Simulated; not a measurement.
# LiCl6: what a guessed cell relaxes into, part 2 of 2

Aim: relax a trial structure of LiCl6 and see where it ends.

DFT PBE, scalar-relativistic, plane waves, PAW. The steps go on from the part before.

## Step 4: Full relaxation

The end of the coarse run is made exact in the group found at a tolerance of 0.06 Å and reduced to its primitive cell.

input.yaml

```yaml
crystal:
  lattice:
    - [5.5178112377, 0.0, 0.0]
    - [0.0, 5.5178112377, 0.0]
    - [0.0, 0.0, 5.5178112377]
  atoms:
    - { symbol: Li, position: [0.0, 0.0, 0.0] }
    - { symbol: Cl, position: [0.5, 0.0, 0.0] }
    - { symbol: Cl, position: [0.0, 0.5, 0.0] }
    - { symbol: Cl, position: [0.0, 0.0, 0.5] }
    - { symbol: Cl, position: [0.0, 0.5, 0.5] }
    - { symbol: Cl, position: [0.5, 0.0, 0.5] }
    - { symbol: Cl, position: [0.5, 0.5, 0.0] }
basis:
  ecutwfc: 420
kpoints:
  mp_grid: { grid: [8, 8, 8] }
hamiltonian:
  xc: pbe
scf:
  occupations: { method: gaussian, width: 0.1 }
output:
  forces: true
  stress: true
  eigenvalues: true
  write_density: true
  write_potential: true
  elf: true
  volumetric_format: npy
relax:
  adjacent_minimum: "off"
  f_tol: 0.01
  max_steps: 80
  cell: { stress_tol: 0.05 }
```

The run is started by

```console
$ dft run input.yaml --threads 1 --pin off --max-ram 2048MiB --backend cpu --events-out ev --progress --plain --runs-dir out
```

Log:

```text
Warning: RAYON_NUM_THREADS=1 ignored (pool sized by the plan → 1); use --threads N
Engine: dft, aarch64-unknown-linux-gnu
Pseudopotentials: kind: paw
Pseudopotential: Li, paw, valence charge 3, recommended cutoff 420 eV (normal), Li.paw
Pseudopotential: Cl, paw, valence charge 7, recommended cutoff 420 eV (normal), Cl.paw
Functional definition: PBE
  parameter kappa = 0.804
  parameter beta = 0.06672455060314922
  exchange = pbe_x(kappa = kappa, mu = beta*pi^2/3)
  correlation = pbe_c(beta = beta)
Crystal: 7 atoms, lattice volume = 167.997 Å³
Basis set: ecut = 420 eV, 3287 PW (Γ), exchange–correlation on 80×80×80 points (8 copies of the dense FFT grid, shifted against one another)
Bands: 30, of which v1, the nominal top of the filled ones, is band 23 counted from 1 (22 counted from 0)
Symmetry: 48 space group operations
Space group: Pm-3m (ITA 221), of the structure as read, at distance tolerance 5.5e-5 Å
k-points: 35 of 512
Non-local potential: Li, projectors of the file, l = 0: 3, l = 1: 2, l = 2: 1
Non-local potential: Cl, projectors of the file, l = 0: 2, l = 1: 2, l = 2: 2
PAW form: soft (Blöchl's): semilocal exchange-correlation on the pseudo side does not see the compensation charge
PAW one-centre angular grid: Li, 110 points (default); XC on 64 Gauss nodes
PAW one-centre angular grid: Cl, 110 points (default); XC on 64 Gauss nodes
Initial density: superposition of atomic densities (neutral atoms: chi_scale 0, normalization atom), corrected by the library's trained network
Initial wavefunctions: pseudopotential atomic-orbital guess
Functional: x = pbe(κ = 0.804, μ = 0.2195149727645171), c = pbe(β = 0.06672455060314922)
SCF iter   1: F=—  HF=-6682.525723 eV  |F-HF|=—  |Δ(HF+E_count)|=         —  Δρ=2.68e-3  dr2=2.35e-2  ethr=1.77e-3  ⟨swp⟩=7.1  Hψ=4791  notcnv=0  defer=17
preconditioner: auto → LDOS  [insulator: Δε(μ)=0.638 eV  Ē_g=11.023 eV  σ=0.100 eV  W_gap=0.63  n_scr=26 (ndim 8)  ℏωp=18.8 eV  f_vac=0.055  D(μ)=10.01/eV (n_scr^D=92)  ε∞_Penn≈3.9  β→1.0]
SCF iter   2: F=—  HF=-6682.522450 eV  |F-HF|=—  |Δ(HF+E_count)|=   3.27e-3  Δρ=1.66e-3  dr2=9.56e-3  ethr=5.23e-5  ⟨swp⟩=2.1  Hψ=2029  notcnv=0  defer=37
SCF iter   3: F=—  HF=-6682.521313 eV  |F-HF|=—  |Δ(HF+E_count)|=   1.14e-3  Δρ=1.06e-3  dr2=3.81e-3  ethr=2.12e-5  ⟨swp⟩=1.0  Hψ=955  notcnv=0  defer=37
SCF iter   4: F=—  HF=-6682.520450 eV  |F-HF|=—  |Δ(HF+E_count)|=   8.63e-4  Δρ=2.97e-4  dr2=3.15e-4  ethr=8.47e-6  ⟨swp⟩=1.4  Hψ=1153  notcnv=0  defer=37
SCF iter   5: F=—  HF=-6682.520382 eV  |F-HF|=—  |Δ(HF+E_count)|=   6.79e-5  Δρ=4.27e-5  dr2=1.65e-6  ethr=7.00e-7  ⟨swp⟩=2.5  Hψ=1574  notcnv=0  defer=37
SCF iter   6: F=—  HF=-6682.520576 eV  |F-HF|=—  |Δ(HF+E_count)|=   1.94e-4  Δρ=9.15e-6  dr2=1.42e-7  ethr=3.66e-9  ⟨swp⟩=2.0  Hψ=1744  notcnv=0  defer=37
SCF iter   7: F=-6682.520576 eV  HF=-6682.520576 eV  |F-HF|=3.86e-9  |Δ(HF+E_count)|=   3.09e-8  Δρ=1.29e-6  dr2=2.01e-9  ethr=2.22e-10  ⟨swp⟩=12.5  Hψ=7565  notcnv=0
SCF 1 converged in 7 iterations: F = -6682.520576 eV  dr2 = 2.01e-9
relax step   1: F+E_penalty+E_count = -6682.52057619 eV  Δ(F+E_penalty+E_count) = +0.000e0 eV  max|allowed force component| = 8.039e-30 eV/Å  Δτ_max = 0.0000 Å  P = -0.974 GPa  Ω = 167.997 Å³  (7 SCF iters, dr2 threshold 1.00e-7 eV, accepted)
Crystal: 7 atoms, lattice volume = 162.604 Å³
Basis set: ecut = 420 eV, 3191 PW (Γ), exchange–correlation on 80×80×80 points (8 copies of the dense FFT grid, shifted against one another)
Initial density: handed on by an earlier stage of this run
Initial wavefunctions: those handed on with the density
iter 1 solved again at ethr=3.88e-6 eV; its pass at ethr=3.10e-3 eV (dr2=1.75e-3 eV) is discarded
SCF iter   1: F=—  HF=-6682.538966 eV  |F-HF|=—  |Δ(HF+E_count)|=         —  Δρ=7.57e-4  dr2=1.69e-3  ethr=3.88e-6  ⟨swp⟩=1.1  Hψ=5046  notcnv=0
preconditioner: auto → LDOS  [insulator: Δε(μ)=0.676 eV  Ē_g=11.141 eV  σ=0.100 eV  W_gap=0.63  n_scr=26 (ndim 8)  ℏωp=19.1 eV  f_vac=0.035  D(μ)=9.97/eV (n_scr^D=92)  ε∞_Penn≈3.9  β→1.0]
SCF iter   2: F=—  HF=-6682.538253 eV  |F-HF|=—  |Δ(HF+E_count)|=   7.13e-4  Δρ=2.33e-4  dr2=5.87e-5  ethr=3.76e-6  ⟨swp⟩=2.1  Hψ=1621  notcnv=0
SCF iter   3: F=—  HF=-6682.538463 eV  |F-HF|=—  |Δ(HF+E_count)|=   2.10e-4  Δρ=6.46e-5  dr2=1.21e-5  ethr=1.30e-7  ⟨swp⟩=2.1  Hψ=1689  notcnv=0
SCF iter   4: F=—  HF=-6682.538463 eV  |F-HF|=—  |Δ(HF+E_count)|=   1.69e-7  Δρ=3.83e-5  dr2=4.68e-6  ethr=2.69e-8  ⟨swp⟩=2.0  Hψ=1841  notcnv=0
SCF iter   5: F=—  HF=-6682.538463 eV  |F-HF|=—  |Δ(HF+E_count)|=   6.21e-7  Δρ=2.30e-5  dr2=1.73e-6  ethr=1.04e-8  ⟨swp⟩=1.0  Hψ=1050  notcnv=0
SCF iter   6: F=-6682.538462 eV  HF=-6682.538462 eV  |F-HF|=3.02e-8  |Δ(HF+E_count)|=   3.92e-7  Δρ=4.08e-6  dr2=4.19e-8  ethr=1.56e-9  ⟨swp⟩=9.5  Hψ=7155  notcnv=0
SCF 2 converged in 6 iterations: F = -6682.538462 eV  dr2 = 4.19e-8
relax step   2: F+E_penalty+E_count = -6682.53846225 eV  Δ(F+E_penalty+E_count) = -1.789e-2 eV  max|allowed force component| = 1.780e-30 eV/Å  Δτ_max = 0.0000 Å  P = -0.055 GPa  Ω = 162.604 Å³  energy of the carried Pulay correction = +5.607e-5 eV  (6 SCF iters, dr2 threshold 7.00e-7 eV, accepted)
Crystal: 7 atoms, lattice volume = 162.290 Å³
iter 1 solved again at ethr=1.53e-8 eV; its pass at ethr=3.10e-3 eV (dr2=6.90e-6 eV) is discarded
SCF iter   1: F=—  HF=-6682.538330 eV  |F-HF|=—  |Δ(HF+E_count)|=         —  Δρ=4.53e-5  dr2=6.51e-6  ethr=1.53e-8  ⟨swp⟩=2.0  Hψ=4824  notcnv=0
preconditioner: auto → LDOS  [insulator: Δε(μ)=0.679 eV  Ē_g=11.157 eV  σ=0.100 eV  W_gap=0.63  n_scr=26 (ndim 8)  ℏωp=19.1 eV  f_vac=0.035  D(μ)=9.96/eV (n_scr^D=92)  ε∞_Penn≈3.9  β→1.0]
SCF iter   2: F=—  HF=-6682.538516 eV  |F-HF|=—  |Δ(HF+E_count)|=   1.86e-4  Δρ=1.47e-5  dr2=3.47e-7  ethr=1.45e-8  ⟨swp⟩=2.0  Hψ=1748  notcnv=0
SCF iter   3: F=—  HF=-6682.538516 eV  |F-HF|=—  |Δ(HF+E_count)|=   5.84e-8  Δρ=5.75e-6  dr2=1.02e-7  ethr=7.72e-10  ⟨swp⟩=2.3  Hψ=1620  notcnv=0
SCF iter   4: F=—  HF=-6682.538516 eV  |F-HF|=—  |Δ(HF+E_count)|=   6.01e-9  Δρ=3.52e-6  dr2=4.26e-8  ethr=2.26e-10  ⟨swp⟩=1.0  Hψ=1050  notcnv=0
SCF iter   5: F=—  HF=-6682.538516 eV  |F-HF|=—  |Δ(HF+E_count)|=   8.96e-9  Δρ=1.81e-6  dr2=9.93e-9  ethr=9.47e-11  ⟨swp⟩=1.0  Hψ=1050  notcnv=0
SCF iter   6: F=-6682.538516 eV  HF=-6682.538516 eV  |F-HF|=5.46e-11  |Δ(HF+E_count)|=   1.94e-9  Δρ=2.27e-7  dr2=1.06e-10  ethr=1.71e-11  ⟨swp⟩=6.6  Hψ=5091  notcnv=0
SCF 3 converged in 6 iterations: F = -6682.538516 eV  dr2 = 1.06e-10
relax step   3: F+E_penalty+E_count = -6682.53851642 eV  Δ(F+E_penalty+E_count) = -5.417e-5 eV  max|allowed force component| = 2.122e-29 eV/Å  Δτ_max = 0.0000 Å  P = +0.004 GPa  Ω = 162.290 Å³  energy of the carried Pulay correction = +5.940e-5 eV  (6 SCF iters, dr2 threshold 7.69e-9 eV, accepted)
Initial wavefunctions: pseudopotential atomic-orbital guess (no wavefunctions were taken with the density)
iter 1 solved again at ethr=1.45e-7 eV; its pass at ethr=3.10e-3 eV (dr2=6.51e-5 eV) is discarded
SCF iter   1: F=—  HF=-6682.538285 eV  |F-HF|=—  |Δ(HF+E_count)|=         —  Δρ=9.19e-6  dr2=2.64e-8  ethr=1.45e-7  ⟨swp⟩=3.1  Hψ=7662  notcnv=0
eigensolver tolerance schedule: the retry pair's looser diagonalisation over-reported the residual by 2464.25 of it (diagonalisation noise at 0.13 of the residual, at the tolerance the schedule requests for it); recorded, not acted on — ethr = c·dr2/N_el stays at c = 1.0e-1
preconditioner: auto → LDOS  [insulator: Δε(μ)=0.679 eV  Ē_g=11.158 eV  σ=0.100 eV  W_gap=0.63  n_scr=26 (ndim 8)  ℏωp=19.1 eV  f_vac=0.035  D(μ)=9.96/eV (n_scr^D=92)  ε∞_Penn≈3.9  β→1.0]
SCF iter   2: F=—  HF=-6682.538468 eV  |F-HF|=—  |Δ(HF+E_count)|=   1.83e-4  Δρ=2.96e-6  dr2=1.41e-8  ethr=5.86e-11  ⟨swp⟩=3.1  Hψ=2160  notcnv=0
SCF iter   3: F=—  HF=-6682.538468 eV  |F-HF|=—  |Δ(HF+E_count)|=   1.82e-8  Δρ=1.22e-6  dr2=2.18e-9  ethr=3.14e-11  ⟨swp⟩=2.0  Hψ=1606  notcnv=0
SCF iter   4: F=-6682.538468 eV  HF=-6682.538468 eV  |F-HF|=2.64e-11  |Δ(HF+E_count)|=   4.33e-9  Δρ=1.51e-7  dr2=3.95e-11  ethr=1.00e-12  ⟨swp⟩=6.2  Hψ=5886  notcnv=0
SCF 4 converged in 4 iterations: F = -6682.538468 eV  dr2 = 3.95e-11
relax step   4: F+E_penalty+E_count = -6682.53846802 eV  Δ(F+E_penalty+E_count) = +4.840e-5 eV  max|allowed force component| = 1.086e-29 eV/Å  Δτ_max = 0.0000 Å  P = +0.003 GPa  Ω = 162.290 Å³  stress off target by 3.28e-3 GPa  SCF on the basis re-selected at this cell (its energy is not comparable with the rows above)  (4 SCF iters)
basis re-selected at this cell: Δ(F+E_penalty+E_count) = +4.840e-5 eV, ΔP = -0.001 GPa vs the last step (what re-selecting the basis moved, of the pressure what is left beyond the Pulay correction that the steps carried, after the strain that the cell walked since its last selection, with what the two solves' SCF thresholds leave and, on support functions, any second-order correction that the steps lacked; it is no measure of the basis error at this ecutwfc). This SCF's stress stands 3.28e-3 GPa from its target on what of the cell is left free (relax.cell.stress_tol is 5.00e-2 GPa) and its largest allowed force component is 1.09e-29 eV/Å (relax.f_tol is 1.00e-2 eV/Å): within both
SCF converged after 4 iterations
Free energy (F): -6682.538468 eV
Harris-Foulkes:  -6682.538468 eV  (|F-HF|=2.64e-11)
Internal energy: -6682.488658 eV  (E = F + TS)
E sigma→0 (E₀):  -6682.513563 eV
Entropy (-TS):   -0.049810 eV (-7.116 meV/atom)
Fermi energy:    2.241065 eV
--- Per-component energies (eV) ---
  E_band       = -240.924970
  E_kinetic    = 975.203903
  E_local      = -1553.931109  (includes V_loc(G=0)·N_el)
  E_nonlocal   = 138.625218
  E_hartree    = 463.343105
  E_xc         = -646.938652
  E_vxc        = -737.173710  (∫ρ·V_xc dr)
  E_paw        = -3973.418558  (= ΣΔE_a)
  E_vpaw       = 9.663942  (= ΣTr[D̂ρ^β])
  E_aug_tail   = 0.000573  (compensation charges beyond the density's cutoff)
  E_ewald      = -2085.373139
  E_smearing   = -0.049810  (= −TS)
  E_closure    = -0.000000  (closes the sum)
  Σ components = -6682.538468   (vs F -6682.538468, Δ=0.00e0)
--- Forces (eV/Å), atoms counted from 1 ---
  atom   1  Li     0.00000000     0.00000000     0.00000000
  atom   2  Cl     0.00000000     0.00000000    -0.00000000
  atom   3  Cl    -0.00000000    -0.00000000     0.00000000
  atom   4  Cl    -0.00000000    -0.00000000     0.00000000
  atom   5  Cl    -0.00000000     0.00000000     0.00000000
  atom   6  Cl    -0.00000000    -0.00000000     0.00000000
  atom   7  Cl    -0.00000000    -0.00000000    -0.00000000
  max |Σ_I F_I| component: 9.73e-30 eV/Å
--- Stress (GPa, compression-positive) ---
        0.003278       0.000000      -0.000000
        0.000000       0.003278       0.000000
       -0.000000       0.000000       0.003278
  P = ⅓ Tr σ = 0.0033 GPa (0.033 kbar)
--- Band table (eV; the first three rows and the last of 35) ---
  k-point 0: bands = ["-43.5025", "-13.5770", "-12.7018", "-12.7018", "-11.1715", "-11.1715", "-10.6566", "-2.8869", "-2.8869", "-2.8869", "-2.2076", "-2.2076", "-2.2076", "-0.3324", "-0.3324", "-0.3324", "0.8973", "0.8973", "0.8973", "3.2148", "3.2148", "3.2148", "3.2567", "3.2567", "3.2567", "7.2388", "9.0051", "9.0051", "9.0051", "9.6083"]
  k-point 1: bands = ["-43.5025", "-13.5437", "-12.7323", "-12.6631", "-11.2373", "-11.1638", "-10.6968", "-2.8566", "-2.8566", "-2.7176", "-2.2223", "-2.2223", "-2.0320", "-0.3561", "-0.3561", "-0.3380", "0.8714", "0.8714", "0.8833", "2.9213", "2.9674", "3.2127", "3.2127", "3.2524", "3.2524", "7.3634", "9.0658", "9.1658", "9.1658", "9.7328"]
  k-point 2: bands = ["-43.5025", "-13.4484", "-12.8218", "-12.5538", "-11.4105", "-11.1393", "-10.7969", "-2.7708", "-2.7708", "-2.2712", "-2.2712", "-2.2449", "-1.5308", "-0.4106", "-0.4106", "-0.3635", "0.8083", "0.8083", "0.8461", "2.2031", "2.2183", "3.2092", "3.2092", "3.2413", "3.2413", "7.7086", "9.2420", "9.6095", "9.6095", "10.0541"]
  k-point 34: bands = ["-43.5025", "-12.4679", "-12.4679", "-12.4679", "-11.8927", "-11.8927", "-11.8927", "-1.8033", "-0.5034", "-0.1349", "-0.1349", "-0.1349", "-0.1156", "-0.1156", "-0.1156", "0.0254", "0.0254", "0.2374", "0.2374", "0.2374", "0.2407", "0.2407", "0.2407", "1.1186", "1.1186", "8.7235", "8.7235", "8.7235", "11.5346", "11.6483"]
--- Relaxed structure (3 steps of the walk, 3 accepted, 1 SCFs on fresh bases) ---
  F+E_penalty+E_count = -6682.53846802 eV   max|allowed force component| = 1.086e-29 eV/Å   (the final SCF, on the basis selected at the relaxed cell)
  cell:  # Å, volume = 162.2900 Å³
    - [5.454612156246462, -1.4444474582904267e-34, 2.5679065925163142e-33]
    - [-1.4444474582904267e-34, 5.454612156246462, 0.0]
    - [2.5679065925163142e-33, 0.0, 5.454612156246461]
  atoms:
    - { symbol: Li, position: [-1.831708467989123e-46, 2.815321743473611e-47, 2.730438412631111e-47] }
    - { symbol: Cl, position: [0.49999999999999994, -1.4299291198993247e-48, -5.1317082433770156e-48] }
    - { symbol: Cl, position: [-7.520358064786411e-47, 0.49999999999999994, -5.101857241594463e-48] }
    - { symbol: Cl, position: [-5.687643303076192e-47, -8.717149019564616e-48, 0.49999999999999994] }
    - { symbol: Cl, position: [2.1382117680737565e-48, 0.49999999999999994, 0.49999999999999994] }
    - { symbol: Cl, position: [0.49999999999999994, -1.0204615663132003e-47, 0.49999999999999994] }
    - { symbol: Cl, position: [0.49999999999999994, 0.49999999999999994, -1.3727319551033517e-47] }
```

Run time: 35 s. Hardware: 1 thread of Arm Neoverse V2, shared host; peak memory 0.45 GiB.

Relaxation path:

```csv
step,E - E(step 1) (eV/cell),largest force component (eV/Å),pressure (GPa),volume (Å³)
1,0.0000,0.0000,-0.97,168.00
2,-0.0179,0.0000,-0.06,162.60
3,-0.0179,0.0000,0.00,162.29
4,-0.0179,0.0000,0.00,162.29
```

Step 1 is the start. Step 4 repeats the geometry before it on a plane-wave basis chosen anew for that cell, so its energy need not be comparable with the rows above.

|  | before | after | change |
| --- | --- | --- | --- |
| a (Å) | 5.518 | 5.455 | -1.1 % |
| b (Å) | 5.518 | 5.455 | -1.1 % |
| c (Å) | 5.518 | 5.455 | -1.1 % |
| volume (Å³/atom) | 24.00 | 23.18 | -3.4 % |
| shortest distance (Å) | 2.759 | 2.727 | -1.1 % |
| space group (0.01 Å) | Pm-3m | Pm-3m | same |

Forces and stress were held to the start's 48 operations: a distortion of lower symmetry was not tested.

Density in a lattice plane of the grid's cell (edges 5.45 and 5.45 Å, at 0.000 of the third edge), which holds Li and Cl.

Ten even steps from '0' (-0.24 e/Å³) to '9' (9.42 e/Å³):
```
531000000121112100000013
100000000111111100000000
000000000001110000000000
000000000000000000000000
000000000000000000000000
000000000000000000000000
110000000001110000000001
221100000111111100000112
111100000111111100000111
001110001110001110001110
111100000111111100000111
221100000111111100000112
110000000001110000000001
000000000000000000000000
000000000000000000000000
000000000000000000000000
000000000001110000000000
100000000111111100000000
531000000121112100000013
962000001120002110000026
```
Columns run along the first of these edges and rows up along the second, over one cell in 24 and 20 even steps from the bottom left corner. Atoms in the plane (fractional): Li at (1.00, 0.00), Cl at (0.50, 1.00), Cl at (1.00, 0.50), Cl at (0.50, 0.50).

ELF in the same plane.

Values, 12 rows by 12 columns:
```
0.80 0.30 0.03 0.61 0.86 0.86 0.72 0.86 0.86 0.61 0.03 0.30
0.03 0.03 0.02 0.15 0.52 0.72 0.77 0.72 0.52 0.15 0.02 0.03
0.77 0.61 0.15 0.02 0.08 0.16 0.21 0.16 0.08 0.02 0.15 0.61
0.91 0.86 0.52 0.08 0.35 0.68 0.76 0.68 0.35 0.08 0.52 0.86
0.79 0.86 0.72 0.16 0.68 0.81 0.71 0.81 0.68 0.16 0.72 0.86
0.21 0.72 0.77 0.21 0.76 0.71 0.22 0.71 0.76 0.21 0.77 0.72
0.79 0.86 0.72 0.16 0.68 0.81 0.71 0.81 0.68 0.16 0.72 0.86
0.91 0.86 0.52 0.08 0.35 0.68 0.76 0.68 0.35 0.08 0.52 0.86
0.77 0.61 0.15 0.02 0.08 0.16 0.21 0.16 0.08 0.02 0.15 0.61
0.03 0.03 0.02 0.15 0.52 0.72 0.77 0.72 0.52 0.15 0.02 0.03
0.80 0.30 0.03 0.61 0.86 0.86 0.72 0.86 0.86 0.61 0.03 0.30
1.00 0.80 0.03 0.77 0.91 0.79 0.21 0.79 0.91 0.77 0.03 0.80
```
Columns run along the first of these edges and rows up along the second, over one cell in 12 and 12 even steps from the bottom left corner. Atoms in the plane (fractional): Li at (1.00, 0.00), Cl at (0.50, 1.00), Cl at (1.00, 0.50), Cl at (0.50, 0.50).

Both are smooth fields of the valence electrons: close to the nuclei they are not physical.

Outside the cores ELF peaks at 0.93 beside Cl, off the lines to its neighbours, 0.8 Å from Cl; 0.91 on the Cl–Li line, 1.0 Å from Cl.

## Step 5: Variant: pseudopotentials.kind nc, dispersion d3bj, occupations.method fermi_dirac, occupations.width 0.15, ecutwfc left out

input.yaml

```yaml
crystal:
  lattice:
    - [5.4546121562, 0.0, 0.0]
    - [0.0, 5.4546121562, 0.0]
    - [0.0, 0.0, 5.4546121562]
  atoms:
    - { symbol: Li, position: [0.0, 0.0, 0.0] }
    - { symbol: Cl, position: [0.5, 0.0, 0.0] }
    - { symbol: Cl, position: [0.0, 0.5, 0.0] }
    - { symbol: Cl, position: [0.0, 0.0, 0.5] }
    - { symbol: Cl, position: [0.0, 0.5, 0.5] }
    - { symbol: Cl, position: [0.5, 0.0, 0.5] }
    - { symbol: Cl, position: [0.5, 0.5, 0.0] }
kpoints:
  mp_grid: { grid: [8, 8, 8] }
hamiltonian:
  xc: pbe
  pseudopotentials: { kind: nc }
  dispersion: d3bj
scf:
  occupations: { method: fermi_dirac, width: 0.15 }
output:
  forces: true
  eigenvalues: true
  stress: true
```

The run is started by

```console
$ dft run input.yaml --threads 1 --pin off --max-ram 2048MiB --backend cpu --events-out ev --progress --plain --runs-dir out
```

Log, cut to the lines that bear on the results:

```text
Warning: RAYON_NUM_THREADS=1 ignored (pool sized by the plan → 1); use --threads N
band count auto-derived: 31 (N_el = 45.0; filled up to band 23; 30 by the electrons, moments and atoms)
[...]
Pseudopotentials: kind: nc
Pseudopotential: Li, nc, valence charge 3, recommended cutoff 1034.032677 eV (normal), Li.nc.paw
Pseudopotential: Cl, nc, valence charge 7, recommended cutoff 789.130201 eV (normal), Cl.nc.paw (PseudoDojo's, or run here from an input of PseudoDojo's: the run reads no file of this project's for it)
[... 1 set-up line as earlier in the session ...]
[...]
Crystal: 7 atoms, lattice volume = 162.290 Å³
Basis set: ecut = 1034.032677 eV, 12197 PW (Γ), exchange–correlation on 120×120×120 points (8 copies of the dense FFT grid, shifted against one another)
Bands: 31, of which v1, the nominal top of the filled ones, is band 23 counted from 1 (22 counted from 0)
[... 1 set-up line as earlier in the session ...]
[...]
SCF iter   7: F=-2876.551262 eV  HF=-2876.551262 eV  |F-HF|=2.99e-10  |Δ(HF+E_count)|=   1.57e-8  Δρ=6.87e-7  dr2=3.10e-10  ethr=1.70e-10  ⟨swp⟩=3.3  Hψ=4438  notcnv=0
[...]
SCF converged after 7 iterations
Free energy (F): -2876.551262 eV
[...]
E sigma→0 (E₀):  -2876.408180 eV
Entropy (-TS):   -0.286164 eV (-40.881 meV/atom)
Fermi energy:    2.382141 eV
[...]
--- Forces (eV/Å), atoms counted from 1 ---
  atom   1  Li    -0.00000000    -0.00000000     0.00000000
  atom   2  Cl     0.00000000    -0.00000000     0.00000000
  atom   3  Cl     0.00000000     0.00000000     0.00000000
  atom   4  Cl     0.00000000     0.00000000    -0.00000000
  atom   5  Cl     0.00000000    -0.00000000    -0.00000000
  atom   6  Cl    -0.00000000    -0.00000000     0.00000000
  atom   7  Cl     0.00000000     0.00000000    -0.00000000
[...]
--- Stress (GPa, compression-positive) ---
       -1.253192       0.000000       0.000000
        0.000000      -1.253192       0.000000
        0.000000       0.000000      -1.253192
  P = ⅓ Tr σ = -1.2532 GPa (-12.532 kbar)
--- Band table (eV; the first three rows and the last of 35) ---
[...]
```

Run time: 33 s. Hardware: 1 thread of Arm Neoverse V2, shared host; peak memory 0.76 GiB.

| run | ending | energy change | pressure (GPa) | gap (eV) | force (eV/Å) | cycles | time |
| --- | --- | --- | --- | --- | --- | --- | --- |
| step 4 | converged | - | 0.0 | 0.00 | 0.00 | - | 35 s |
| variant | converged | not comparable | -1.3 | 0.00 | 0.00 | 7 | 33 s |

A change of potentials puts the total energy on another scale; the pressure goes from 0.0 to -1.3 GPa. The dispersion term, smearing and cutoff changed too.

## Step 6: What came out

This closing draws on all 2 parts. Changes of volume or cell count from the first structure of part 1.

| quantity | value |
| --- | --- |
| symmetry at the end (tolerance 0.05 Å) | space group Pm-3m (No. 221) |
| conventional cell | a = 5.455 Å, b = 5.455 Å, c = 5.455 Å, α = 90.00°, β = 90.00°, γ = 90.00° |
| volume | 23.18 Å³/atom |
| energy over the elements (uncorrected; H, N, O, F and Cl as molecules) | -0.17 eV/atom |
| gap on the mesh | none (metal) |

The space group Pm-3m (No. 221) is kept, and the volume per atom shrinks by 17.0 % from the first guess. It lies below the elements, which doesn't yet make it stable: competing phases were not computed in this session. No finished test with a distortion of lower symmetry is shown, so the end may be a saddle point. Spin polarisation is off in the runs that give these values; a magnetic solution could lie lower.
